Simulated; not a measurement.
**AcC: finding the volume of zero pressure**

The task here is to estimate one member of a computed series from the others.

Program: an electronic-structure code. Level of theory: DFT PBE, scalar-relativistic, plane waves, PAW. These are calculated values, not measurements.

1 further run of the same task is left out (it didn't finish).

## The system as given

The structure is cubic, space group Fm-3m (No. 225). Conventional cell: a = 5.907 Å, b = 5.907 Å, c = 5.907 Å, α = 90.00°, β = 90.00°, γ = 90.00°. Around Ac (site symmetry m-3m) lie 6 C at 2.95 Å. C (site symmetry m-3m) has 6 Ac at 2.95 Å as nearest neighbours.

Structure file:

```cif
data_structure
_symmetry_space_group_name_H-M 'P 1'
_symmetry_Int_Tables_number 1
_cell_length_a 4.1766
_cell_length_b 4.1766
_cell_length_c 4.1766
_cell_angle_alpha 60.000
_cell_angle_beta 60.000
_cell_angle_gamma 60.000
_cell_volume 51.52
loop_
_atom_site_label
_atom_site_type_symbol
_atom_site_fract_x
_atom_site_fract_y
_atom_site_fract_z
_atom_site_occupancy
Ac1 Ac 0.50000 0.50000 0.50000 1
C1 C 0.00000 0.00000 0.00000 1
```

The first run:

Input file input.yaml:

```yaml
crystal:
  lattice:
    - [0.0, 2.9532864647, 2.9532864647]
    - [2.9532864647, 0.0, 2.9532864647]
    - [2.9532864647, 2.9532864647, 0.0]
  atoms:
    - { symbol: Ac, position: [0.5, 0.5, 0.5] }
    - { symbol: C, position: [0.0, 0.0, 0.0] }
basis:
  ecutwfc: 600
  ecutrho_ratio: 5
kpoints:
  mp_grid: { grid: [6, 6, 6] }
hamiltonian:
  xc: pbe
scf:
  occupations: { method: gaussian, width: 0.1 }
output:
  forces: true
  stress: true
  eigenvalues: true
```

On the command line:

```sh
$ dft run input.yaml --threads 2 --pin off --max-ram 4096MiB --backend cpu --events-out ev --progress --plain --runs-dir out
```

Among the steps run: Coarse mesh, 25.76 Å³/atom; Coarse mesh, 24.47 Å³/atom; Coarse mesh, 23.25 Å³/atom; Coarse mesh, 22.42 Å³/atom; Fine mesh, 22.42 Å³/atom.

One table of the session follows, with a row left open; its other results are not shown here.

It belongs to the step «Pressure against volume». 

```
    mesh  volume (Å³/atom)  pressure (GPa)
   6×6×6            25.758           -7.75
   6×6×6            24.470               ?
   6×6×6            23.247           -2.57
   6×6×6            22.415            0.03
14×14×14            22.415            0.00
```

Q: Estimate the row for 6×6×6, 24.470 from the others.

The run gave: pressure (GPa): -5.54. In the column «pressure (GPa)» it lies between 6×6×6, 25.758 (-7.75) and 6×6×6, 23.247 (-2.57).

Run times: 5 timed runs behind this (PBE single point; inputs of 2 atoms) took 0.92 to 3.5 s of wall time each (median 1.2 s), on 2 threads of Arm Neoverse V2. The hosts were shared, and the program was a development build.
